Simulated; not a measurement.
# ZnS: how the settings move a single-point run

Question: which choices in the input matter for ZnS? The cell is built on a prototype (CsCl type) and needn't be the phase found in nature.

Computed with an electronic-structure code (reference: DFT, PBE, plane waves, PAW, unless a step's input says otherwise).

4 further runs of the same task are left out: 1 for a known fault of the program, 3 that didn't finish.

**1. The structure to begin with**

Symmetry: Pm-3m, No. 221, cubic system. Conventional cell: a = 3.179 Å, b = 3.179 Å, c = 3.179 Å, α = 90.00°, β = 90.00°, γ = 90.00°. Zn (site symmetry m-3m) is surrounded by 8 S at 2.75 Å. S (site symmetry m-3m) has 8 Zn at 2.75 Å as nearest neighbours.

Coordinates:

```xyz
2
Lattice="3.1792 0.0000 0.0000 0.0000 3.1792 0.0000 0.0000 0.0000 3.1792" Properties=species:S:1:pos:R:3 pbc="T T T"
Zn    0.0000    0.0000    0.0000
S     1.5896    1.5896    1.5896
```

**2. Baseline**

File input.yaml:

```yaml
crystal:
  lattice:
    - [3.179233844, 0.0, 0.0]
    - [0.0, 3.179233844, 0.0]
    - [0.0, 0.0, 3.179233844]
  atoms:
    - { symbol: Zn, position: [0.0, 0.0, 0.0] }
    - { symbol: S, position: [0.5, 0.5, 0.5] }
kpoints:
  mp_grid: { grid: [6, 6, 6] }
hamiltonian:
  xc: pbe
scf:
  occupations: { method: fermi_dirac, width: 0.02 }
  n_extra_bands: 4
output:
  forces: true
  stress: true
  eigenvalues: true
```

Command:

```bash
$ dft run input.yaml --threads 4 --pin off --max-ram 3686MiB --backend cpu --events-out ev --progress --plain --runs-dir out
```

The log of the run, cut to the lines that bear on the results:

```text
Warning: RAYON_NUM_THREADS=4 ignored (pool sized by the plan → 4); use --threads N
scf.n_extra_bands = 4 over 9 filled bands (N_el = 18.0): the run solves 13 bands
[...]
Pseudopotentials: kind: paw
Pseudopotential: Zn, paw, valence charge 12, recommended cutoff 420 eV (normal), Zn.paw
Pseudopotential: S, paw, valence charge 6, recommended cutoff 420 eV (normal), S.paw
Functional definition: PBE
[...]
Crystal: 2 atoms, lattice volume = 32.134 Å³
Basis set: ecut = 420 eV, 619 PW (Γ), exchange–correlation on 48×48×48 points (8 copies of the dense FFT grid, shifted against one another)
Bands: 13, of which v1, the nominal top of the filled ones, is band 9 counted from 1 (8 counted from 0)
Symmetry: 48 space group operations
Space group: Pm-3m (ITA 221), of the structure as read, at distance tolerance 3.2e-5 Å
k-points: 20 of 216
[...]
SCF iter   1: F=—  HF=-4220.782156 eV  |F-HF|=—  |Δ(HF+E_count)|=         —  Δρ=1.95e-3  dr2=2.32e-3  ethr=1.77e-3  ⟨swp⟩=5.7  Hψ=1481  notcnv=0
[...]
SCF iter   7: F=-4220.782175 eV  HF=-4220.782175 eV  |F-HF|=5.10e-9  |Δ(HF+E_count)|=   6.33e-8  Δρ=4.24e-6  dr2=7.26e-9  ethr=5.56e-10  ⟨swp⟩=3.0  Hψ=1017  notcnv=0
[...]
SCF converged after 7 iterations
Free energy (F): -4220.782175 eV
[...]
E sigma→0 (E₀):  -4220.779469 eV
Entropy (-TS):   -0.005411 eV (-2.706 meV/atom)
Fermi energy:    9.424792 eV
[...]
--- Forces (eV/Å), atoms counted from 1 ---
  atom   1  Zn    -0.00000000     0.00000000     0.00000000
  atom   2  S      0.00000000    -0.00000000    -0.00000000
[...]
--- Stress (GPa, compression-positive) ---
        1.003812       0.000000       0.000000
        0.000000       1.003812       0.000000
        0.000000       0.000000       1.003812
  P = ⅓ Tr σ = 1.0038 GPa (10.038 kbar)
--- Band table (eV; the first three rows and the last of 20) ---
  k-point 0: bands = ["-5.2244", "2.2220", "2.2220", "2.6250", "2.6250", "2.6250", "8.0074", "8.0074", "8.0074", "8.8234", "15.4100", "15.4100", "21.5976"]
[...]
```

Run time: 0.3 s. Hardware: 4 threads of an x86-64 CPU, shared host; peak memory 0.42 GiB.

**3. Variant: mixing.ndim 1**

input.yaml, as its differences from that of step 2:

```diff
@@ -15,2 +15,4 @@
   n_extra_bands: 4
+  mixing: { ndim: 1 }
+  max_iter: 53
 output:
```

Command:

```bash
$ dft run input.yaml --threads 4 --pin off --max-ram 3686MiB --backend cpu --events-out ev --progress --plain --runs-dir out
```

The log of the run, cut to the lines that bear on the results:

```text
Warning: RAYON_NUM_THREADS=4 ignored (pool sized by the plan → 4); use --threads N
scf.n_extra_bands = 4 over 9 filled bands (N_el = 18.0): the run solves 13 bands
[...]
Pseudopotentials: kind: paw
Pseudopotential: Zn, paw, valence charge 12, recommended cutoff 420 eV (normal), Zn.paw
Pseudopotential: S, paw, valence charge 6, recommended cutoff 420 eV (normal), S.paw
Functional definition: PBE
[...]
Crystal: 2 atoms, lattice volume = 32.134 Å³
Basis set: ecut = 420 eV, 619 PW (Γ), exchange–correlation on 48×48×48 points (8 copies of the dense FFT grid, shifted against one another)
Bands: 13, of which v1, the nominal top of the filled ones, is band 9 counted from 1 (8 counted from 0)
Symmetry: 48 space group operations
Space group: Pm-3m (ITA 221), of the structure as read, at distance tolerance 3.2e-5 Å
k-points: 20 of 216
[...]
SCF iter   1: F=—  HF=-4220.782156 eV  |F-HF|=—  |Δ(HF+E_count)|=         —  Δρ=1.95e-3  dr2=2.32e-3  ethr=1.77e-3  ⟨swp⟩=5.7  Hψ=1481  notcnv=0
[...]
SCF iter  19: F=-4220.782175 eV  HF=-4220.782175 eV  |F-HF|=2.27e-9  |Δ(HF+E_count)|=  2.95e-10  Δρ=2.74e-6  dr2=3.92e-9  ethr=4.29e-11  ⟨swp⟩=2.0  Hψ=714  notcnv=0
[...]
SCF converged after 19 iterations
Free energy (F): -4220.782175 eV
[...]
E sigma→0 (E₀):  -4220.779469 eV
Entropy (-TS):   -0.005411 eV (-2.706 meV/atom)
Fermi energy:    9.424770 eV
[...]
--- Forces (eV/Å), atoms counted from 1 ---
  atom   1  Zn    -0.00000000     0.00000000     0.00000000
  atom   2  S      0.00000000    -0.00000000     0.00000000
[...]
--- Stress (GPa, compression-positive) ---
        1.003876       0.000000      -0.000000
        0.000000       1.003876       0.000000
        0.000000       0.000000       1.003876
  P = ⅓ Tr σ = 1.0039 GPa (10.039 kbar)
--- Band table (eV; the first three rows and the last of 20) ---
  k-point 0: bands = ["-5.2245", "2.2219", "2.2219", "2.6249", "2.6249", "2.6249", "8.0074", "8.0074", "8.0074", "8.8233", "15.4099", "15.4099", "21.5976"]
[...]
```

Wall time 0.34 s (4 threads of an x86-64 CPU, shared host); peak memory 0.42 GiB.

The changed mixing doesn't alter the result here (within 0.5 meV/atom). Cost: 19 SCF cycles against 7.

**4. Variant: pseudopotentials.kind nc**

input.yaml, as its differences from that of step 2:

```diff
@@ -12,2 +12,3 @@
   xc: pbe
+  pseudopotentials: { kind: nc }
 scf:
```

Command:

```bash
$ dft run input.yaml --threads 4 --pin off --max-ram 3686MiB --backend cpu --events-out ev --progress --plain --runs-dir out
```

The log of the run, cut to the lines that bear on the results:

```text
Warning: RAYON_NUM_THREADS=4 ignored (pool sized by the plan → 4); use --threads N
scf.n_extra_bands = 4 over 13 filled bands (N_el = 26.0): the run solves 17 bands
[...]
Pseudopotentials: kind: nc
Pseudopotential: Zn, nc, valence charge 20, recommended cutoff 1142.878222 eV (normal), Zn.nc.paw
Pseudopotential: S, nc, valence charge 6, recommended cutoff 770 eV (normal), S.nc.paw (PseudoDojo's, or run here from an input of PseudoDojo's: the run reads no file of this project's for it)
Functional definition: PBE
[...]
Crystal: 2 atoms, lattice volume = 32.134 Å³
Basis set: ecut = 1142.878222 eV, 2801 PW (Γ), exchange–correlation on 72×72×72 points (8 copies of the dense FFT grid, shifted against one another)
Bands: 17, of which v1, the nominal top of the filled ones, is band 13 counted from 1 (12 counted from 0)
Symmetry: 48 space group operations
[...]
SCF iter   7: F=-5986.642940 eV  HF=-5986.642940 eV  |F-HF|=1.85e-8  |Δ(HF+E_count)|=   1.03e-6  Δρ=1.62e-5  dr2=3.37e-8  ethr=3.85e-10  ⟨swp⟩=3.7  Hψ=1511  notcnv=0
[...]
SCF converged after 7 iterations
Free energy (F): -5986.642940 eV
[...]
E sigma→0 (E₀):  -5986.640247 eV
Entropy (-TS):   -0.005387 eV (-2.693 meV/atom)
Fermi energy:    11.298423 eV
[...]
--- Forces (eV/Å), atoms counted from 1 ---
  atom   1  Zn    -0.00000000     0.00000000    -0.00000000
  atom   2  S      0.00000000    -0.00000000    -0.00000000
[...]
--- Stress (GPa, compression-positive) ---
        0.979882      -0.000000       0.000000
       -0.000000       0.979882       0.000000
        0.000000       0.000000       0.979882
  P = ⅓ Tr σ = 0.9799 GPa (9.799 kbar)
--- Band table (eV; the first three rows and the last of 20) ---
  k-point 0: bands = ["-114.6989", "-68.8504", "-68.8504", "-68.8504", "-3.3478", "4.0572", "4.0572", "4.4617", "4.4617", "4.4617", "9.8838", "9.8838", "9.8838", "10.6959", "17.2834", "17.2834", "23.4732"]
[...]
```

Wall time 0.45 s (4 threads of an x86-64 CPU, shared host); peak memory 0.47 GiB.

A change of potentials puts the total energy on another scale; pressure, gap, moments and forces, where computed, barely move. The two sets of potentials agree on what can be compared.

**5. Changed: mp_grid.grid [4, 4, 4]**

input.yaml, as its differences from that of step 2:

```diff
@@ -9,3 +9,3 @@
 kpoints:
-  mp_grid: { grid: [6, 6, 6] }
+  mp_grid: { grid: [4, 4, 4] }
 hamiltonian:
```

Command:

```bash
$ dft run input.yaml --threads 4 --pin off --max-ram 3686MiB --backend cpu --events-out ev --progress --plain --runs-dir out
```

The log of the run:

```text
Warning: RAYON_NUM_THREADS=4 ignored (pool sized by the plan → 4); use --threads N
scf.n_extra_bands = 4 over 9 filled bands (N_el = 18.0): the run solves 13 bands
Engine: dft, x86_64-unknown-linux-gnu
Pseudopotentials: kind: paw
Pseudopotential: Zn, paw, valence charge 12, recommended cutoff 420 eV (normal), Zn.paw
Pseudopotential: S, paw, valence charge 6, recommended cutoff 420 eV (normal), S.paw
Functional definition: PBE
  parameter kappa = 0.804
  parameter beta = 0.06672455060314922
  exchange = pbe_x(kappa = kappa, mu = beta*pi^2/3)
  correlation = pbe_c(beta = beta)
Crystal: 2 atoms, lattice volume = 32.134 Å³
Basis set: ecut = 420 eV, 619 PW (Γ), exchange–correlation on 48×48×48 points (8 copies of the dense FFT grid, shifted against one another)
Bands: 13, of which v1, the nominal top of the filled ones, is band 9 counted from 1 (8 counted from 0)
Symmetry: 48 space group operations
Space group: Pm-3m (ITA 221), of the structure as read, at distance tolerance 3.2e-5 Å
k-points: 10 of 64
Non-local potential: Zn, projectors of the file, l = 0: 2, l = 1: 2, l = 2: 3, l = 3: 1
Non-local potential: S, projectors of the file, l = 0: 2, l = 1: 2, l = 2: 2
PAW form: soft (Blöchl's): semilocal exchange-correlation on the pseudo side does not see the compensation charge
PAW one-centre angular grid: Zn, 590 points (default); XC on 64 Gauss nodes
PAW one-centre angular grid: S, 110 points (default); XC on 64 Gauss nodes
Initial density: superposition of atomic densities (neutral atoms: chi_scale 0, normalization atom), corrected by the library's trained network
Initial wavefunctions: pseudopotential atomic-orbital guess
Functional: x = pbe(κ = 0.804, μ = 0.2195149727645171), c = pbe(β = 0.06672455060314922)
SCF iter   1: F=—  HF=-4220.816234 eV  |F-HF|=—  |Δ(HF+E_count)|=         —  Δρ=3.56e-3  dr2=4.82e-3  ethr=1.77e-3  ⟨swp⟩=5.6  Hψ=742  notcnv=0
preconditioner: auto → none  [insulator: Δε(μ)=0.144 eV  Ē_g=11.883 eV  σ=0.020 eV  W_gap=0.58  n_scr=6 (ndim 8)  ℏωp=27.8 eV  f_vac=0.000  D(μ)=4.57/eV (n_scr^D=80)  ε∞_Penn≈6.5]
SCF iter   2: F=—  HF=-4220.815055 eV  |F-HF|=—  |Δ(HF+E_count)|=   1.18e-3  Δρ=9.34e-4  dr2=1.69e-4  ethr=2.68e-5  ⟨swp⟩=2.7  Hψ=324  notcnv=0
SCF iter   3: F=—  HF=-4220.815067 eV  |F-HF|=—  |Δ(HF+E_count)|=   1.24e-5  Δρ=4.33e-4  dr2=3.54e-5  ethr=9.40e-7  ⟨swp⟩=2.2  Hψ=214  notcnv=0
SCF iter   4: F=—  HF=-4220.815143 eV  |F-HF|=—  |Δ(HF+E_count)|=   7.60e-5  Δρ=2.91e-4  dr2=1.86e-5  ethr=1.96e-7  ⟨swp⟩=2.0  Hψ=212  notcnv=0
SCF iter   5: F=—  HF=-4220.815137 eV  |F-HF|=—  |Δ(HF+E_count)|=   6.31e-6  Δρ=3.17e-5  dr2=2.52e-7  ethr=1.03e-7  ⟨swp⟩=2.0  Hψ=209  notcnv=0
SCF iter   6: F=-4220.815137 eV  HF=-4220.815137 eV  |F-HF|=1.98e-8  |Δ(HF+E_count)|=   7.05e-8  Δρ=1.11e-5  dr2=2.72e-8  ethr=5.56e-10  ⟨swp⟩=5.0  Hψ=622  notcnv=0
SCF 1 converged in 6 iterations: F = -4220.815137 eV  dr2 = 2.72e-8
SCF converged after 6 iterations
Free energy (F): -4220.815137 eV
Harris-Foulkes:  -4220.815137 eV  (|F-HF|=1.98e-8)
Internal energy: -4220.810010 eV  (E = F + TS)
E sigma→0 (E₀):  -4220.812574 eV
Entropy (-TS):   -0.005127 eV (-2.563 meV/atom)
Fermi energy:    9.602397 eV
--- Per-component energies (eV) ---
  E_band       = 54.915241
  E_kinetic    = 237.286843
  E_local      = -1759.990552  (includes V_loc(G=0)·N_el)
  E_nonlocal   = 645.893515
  E_hartree    = 738.453772
  E_xc         = -233.087934
  E_vxc        = -137.887419  (∫ρ·V_xc dr)
  E_paw        = -2431.264601  (= ΣΔE_a)
  E_vpaw       = -407.299281  (= ΣTr[D̂ρ^β])
  E_aug_tail   = -0.000350  (compensation charges beyond the density's cutoff)
  E_ewald      = -1418.100703
  E_smearing   = -0.005127  (= −TS)
  E_closure    = 0.000000  (closes the sum)
  Σ components = -4220.815137   (vs F -4220.815137, Δ=0.00e0)
--- Forces (eV/Å), atoms counted from 1 ---
  atom   1  Zn    -0.00000000     0.00000000    -0.00000000
  atom   2  S      0.00000000    -0.00000000     0.00000000
  max |Σ_I F_I| component: 1.68e-30 eV/Å
--- Stress (GPa, compression-positive) ---
        2.041848       0.000000       0.000000
       -0.000000       2.041848       0.000000
        0.000000       0.000000       2.041848
  P = ⅓ Tr σ = 2.0418 GPa (20.418 kbar)
--- Band table (eV; the first three rows and the last of 10) ---
  k-point 0: bands = ["-5.1703", "2.1863", "2.1863", "2.5896", "2.5896", "2.5896", "8.0627", "8.0627", "8.0627", "8.8363", "15.4329", "15.4329", "21.6038"]
  k-point 1: bands = ["-4.5664", "2.1535", "2.2196", "2.4696", "2.4696", "2.5998", "4.4554", "8.6849", "8.6849", "11.1559", "15.9895", "16.7691", "18.5245"]
  k-point 2: bands = ["-3.6977", "1.3009", "2.2532", "2.3603", "2.3603", "2.6101", "3.1764", "9.4631", "9.4631", "13.2170", "14.2258", "16.4811", "16.4811"]
  k-point 9: bands = ["-1.5603", "1.8388", "1.8388", "1.8388", "2.7328", "2.7328", "6.7272", "6.7272", "6.7272", "10.5904", "10.5904", "10.5904", "11.6143"]
```

Wall time 0.23 s (4 threads of an x86-64 CPU, shared host); peak memory 0.42 GiB.

Changing the k-point mesh moves the energy by -16.5 meV/atom, and the pressure goes from 1.0 to 2.0 GPa. The energy is not variational in the mesh, so the sign tells nothing.

[end of part 1 of 2]
